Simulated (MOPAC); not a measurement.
# C8H6BF3Se (SMILES CC#CB1C=CC=C(C(F)(F)F)[Se]1) at PM3

Aim: the vertical ionisation energy of C8H6BF3Se at PM3, from 2 runs. 

Program for the calculation: MOPAC 23.2.5.

7 further runs of the same task are left out: 2 that didn't finish, 5 set aside as unsound or not needed.

## (1) Starting point

C8H6BF3Se: 19 atoms, total charge 0, spin state singlet. As SMILES, `CC#CB1C=CC=C(C(F)(F)F)[Se]1`. Geometry: optimised at PM3.

Some bond lengths: C1–C2 1.430 Å, C2–C3 1.203 Å, C3–B4 1.440 Å, B4–C5 1.477 Å, C5–C6 1.355 Å, C6–C7 1.437 Å, C7–C8 1.340 Å, C8–C9 1.513 Å, C9–F10 1.353 Å, C9–F11 1.353 Å, C9–F12 1.351 Å, B4–Se13 1.832 Å, C8–Se13 1.859 Å, C1–H14 1.098 Å, C1–H15 1.099 Å, C1–H16 1.098 Å. Some angles: C1–C2–C3 179.7°, C2–C3–B4 179.0°, C3–B4–C5 126.6°, C3–B4–Se13 113.1°, C5–B4–Se13 120.3°, B4–C5–C6 124.7°, C5–C6–C7 126.0°, C6–C7–C8 123.8°, C7–C8–C9 124.0°, C7–C8–Se13 124.4°.

## (2) Vibrational wavenumbers at PM3

Input file calc.mop:

```
THERMO(200,600,200) FORCE PM3 THREADS=1 AUX(PRECISION=6)
C8H6BF3Se frequencies
CC#CB1C=CC=C(C(F)(F)F)[Se]1
C     -4.500897 1     0.771194 1    -0.117156 1
C     -3.122206 1     0.395808 1    -0.072725 1
C     -1.960118 1     0.085571 1    -0.035071 1
B     -0.562869 1    -0.261473 1     0.008307 1
C      0.003611 1    -1.622784 1     0.088956 1
C      1.327656 1    -1.906384 1     0.127216 1
C      2.397292 1    -0.947843 1     0.096448 1
C      2.208276 1     0.377229 1     0.024572 1
C      3.331131 1     1.390537 1    -0.008191 1
F      4.173138 1     1.246059 1    -1.057110 1
F      4.136039 1     1.356244 1     1.078553 1
F      2.900020 1     2.669072 1    -0.081644 1
Se     0.541965 1     1.198472 1    -0.047279 1
H     -4.632498 1     1.707883 1    -0.675452 1
H     -4.889222 1     0.920030 1     0.899645 1
H     -5.102332 1    -0.008337 1    -0.603800 1
H     -0.694638 1    -2.469693 1     0.120430 1
H      1.649003 1    -2.956180 1     0.187376 1
H      3.423050 1    -1.342088 1     0.134841 1
```

Command:

```bash
$ mopac calc.mop
```

calc.out (excerpt; [...] marks lines left out):

```text
MOPAC v23.2.5
PM3 CALCULATION RESULTS
[...]
           Empirical Formula: C8 H6 B F3 Se  =    19 atoms
      MOLECULAR POINT GROUP   :   C1
[...]
 DIPOLE           X         Y         Z       TOTAL
 POINT-CHG.    -1.784    -1.703     0.168     2.472
 HYBRID         0.339    -1.649     0.148     1.690
 SUM           -1.445    -3.352     0.316     3.664
          GRADIENT NORM =   0.02164
[...]
          ZERO POINT ENERGY      78.427 KCAL/MOL
[...]
 FREQUENCY            13.01         C  1 -- C  2          +9.6% (999.0%)      0.0%
[...]
 FREQUENCY            42.77         C  1 -- H 16         +20.8% (999.0%)      3.9%
[...]
 FREQUENCY          3032.71         C  5 -- H 17         +69.3% ( 84.6%)    100.0%
[...]
 FREQUENCY          3063.08         C  1 -- H 15         +64.4% ( 82.7%)     98.8%
[...]
 FREQUENCY          3064.89         C  1 -- H 16         +54.7% ( 76.3%)     97.8%
[...]
 FREQUENCY          3149.11         C  1 -- H 16         +33.6% ( 56.0%)     97.2%
[...]
   TEMP. (K)   PARTITION FUNCTION   H.O.F.    ENTHALPY  HEAT CAPACITY ENTROPY
                                   KCAL/MOL   CAL/MOLE    CAL/K/MOL  CAL/K/MOL
 298.00  VIB.     0.1804D+06                  6489.1259    39.8883    45.8269
         ROT.     0.2299D+07                   888.2803     2.9808    32.0890
         INT.     0.4147D+12                  7377.4062    42.8691    77.9159
         TRA.     0.3796D+28                  1480.4672     4.9680    42.4339
         TOT.                     -116.322    8857.8734    47.8371   120.3499
 200.00  VIB.     0.4402D+04                  3111.0039    28.8120    32.2275
         ROT.     0.1264D+07                   596.1613     2.9808    30.9004
[...]
           FORCE CONSTANT IN CARTESIAN COORDINATES (Millidynes/A)
    ATOM   CHEMICAL       X               Y               Z
   NUMBER   SYMBOL  FORCE CONSTANT  FORCE CONSTANT  FORCE CONSTANT
      1       C       10.082776        7.979131        7.969863
      2       C       23.832511        1.656112        1.781006
      3       C       21.934779        1.568397        1.319783
      4       B        7.995978        4.931502        1.724199
      5       C       13.044968        8.543515        2.063460
      6       C       13.805661        9.997411        2.412306
      7       C       10.658868       13.905719        2.461728
      8       C        7.166782       13.700374        2.303768
      9       C       11.899516       11.177979       12.013087
     10       F        4.238273        0.997450        6.902566
[...]
 * JOB ENDED NORMALLY *
[...]
```

Run time: 1.6 s. Hardware: 1 thread of Arm Neoverse N1, shared host.

## (3) The doublet cation: the energy at PM3

Input file input.mop:

```
PM3 1SCF CHARGE=1 DISP DOUBLET AUX(PRECISION=9) THREADS=1
C8H6BF3Se

C     -4.500897 +1     0.771194 +1    -0.117156 +1
C     -3.122206 +1     0.395808 +1    -0.072725 +1
C     -1.960118 +1     0.085571 +1    -0.035071 +1
B     -0.562869 +1    -0.261473 +1     0.008307 +1
C      0.003611 +1    -1.622784 +1     0.088956 +1
C      1.327656 +1    -1.906384 +1     0.127216 +1
C      2.397292 +1    -0.947843 +1     0.096448 +1
C      2.208276 +1     0.377229 +1     0.024572 +1
C      3.331131 +1     1.390537 +1    -0.008191 +1
F      4.173138 +1     1.246059 +1    -1.057110 +1
F      4.136039 +1     1.356244 +1     1.078553 +1
F      2.900020 +1     2.669072 +1    -0.081644 +1
Se     0.541965 +1     1.198472 +1    -0.047279 +1
H     -4.632498 +1     1.707883 +1    -0.675452 +1
H     -4.889222 +1     0.920030 +1     0.899645 +1
H     -5.102332 +1    -0.008337 +1    -0.603800 +1
H     -0.694638 +1    -2.469693 +1     0.120430 +1
H      1.649003 +1    -2.956180 +1     0.187376 +1
H      3.423050 +1    -1.342088 +1     0.134841 +1
```

Command:

```bash
$ mopac input.mop
```

input.out (excerpt; [...] marks lines left out):

```text
MOPAC v23.2.5
PM3 CALCULATION RESULTS
[...]
           Empirical Formula: C8 H6 B F3 Se  =    19 atoms
      MOLECULAR POINT GROUP   :   C1
[...]
     SCF FIELD WAS ACHIEVED
[...]
                              SUM =        100.98673 KCAL/MOL = FINAL HEAT OF FORMATION
          TOTAL ENERGY            =      -2642.78580 EV
          ELECTRONIC ENERGY       =     -11316.24723 EV
          CORE-CORE REPULSION     =       8673.46143 EV
          COSMO AREA              =        217.87 SQUARE ANGSTROMS
          COSMO VOLUME            =        220.39 CUBIC ANGSTROMS
          IONIZATION POTENTIAL    =         14.597550 EV
          ALPHA SOMO LUMO (EV)    =        -14.803 -6.612
          BETA  SOMO LUMO (EV)    =        -14.598 -8.918
          NO. OF ALPHA ELECTRONS  =         34
          NO. OF BETA  ELECTRONS  =         33
          MOLECULAR WEIGHT        =        248.9006         POINT GROUP:  C1
[...]
              NET ATOMIC CHARGES AND DIPOLE CONTRIBUTIONS
  ATOM NO.   TYPE          CHARGE      No. of ELECS.   s-Pop       p-Pop
    1          C          -0.032972        4.0330     1.10271     2.93027
    2          C           0.131923        3.8681     1.22469     2.64339
    3          C          -0.078045        4.0780     1.17403     2.90402
    4          B          -0.238569        3.2386     0.93088     2.30769
    5          C          -0.027803        4.0278     1.15733     2.87047
    6          C          -0.029538        4.0295     1.18977     2.83977
    7          C           0.096321        3.9037     1.18175     2.72193
    8          C          -0.315417        4.3154     1.23496     3.08046
    9          C           0.421873        3.5781     1.14429     2.43384
   10          F          -0.111207        7.1112     1.77204     5.33916
   11          F          -0.111225        7.1112     1.77204     5.33918
   12          F          -0.111622        7.1116     1.77046     5.34116
[...]
 DIPOLE           X         Y         Z       TOTAL
 POINT-CHG.    -8.603    -2.709     0.075     9.020
 HYBRID        -0.296    -1.488     0.075     1.519
 SUM           -8.899    -4.197     0.150     9.840
[...]
                    (S**2)  =    1.101206
[...]
 * JOB ENDED NORMALLY *
[...]
```

It took 0.08 s on 1 thread of Arm Neoverse N1, shared host.

## (4) What came out

Level: PM3.

```
                                          quantity            value
                     run 2, PM3: heat of formation  -116.3 kcal/mol
            run 2, PM3: lowest harmonic wavenumber          13 cm⁻¹
           run 2, PM3: highest harmonic wavenumber        3149 cm⁻¹
                     run 2, PM3: zero-point energy     328.1 kJ/mol
                      doublet cation: total energy     -97.12059 Eh
        doublet cation: HOMO energy (over α and β)        -14.60 eV
        doublet cation: LUMO energy (over α and β)         -8.92 eV
                 doublet cation: heat of formation   101.0 kcal/mol
                              doublet cation: ⟨S²⟩            1.101
vertical ionisation energy (to the doublet cation)         9.423 eV
```

Removing an electron at fixed nuclei costs 9.42 eV (217 kcal/mol). All 51 modes (run 2, PM3) are real, though the softest (13 cm⁻¹) is within numerical noise. ⟨S²⟩ (doublet cation) is 1.10 where a pure doublet has 0.75: the reference is spin-contaminated.
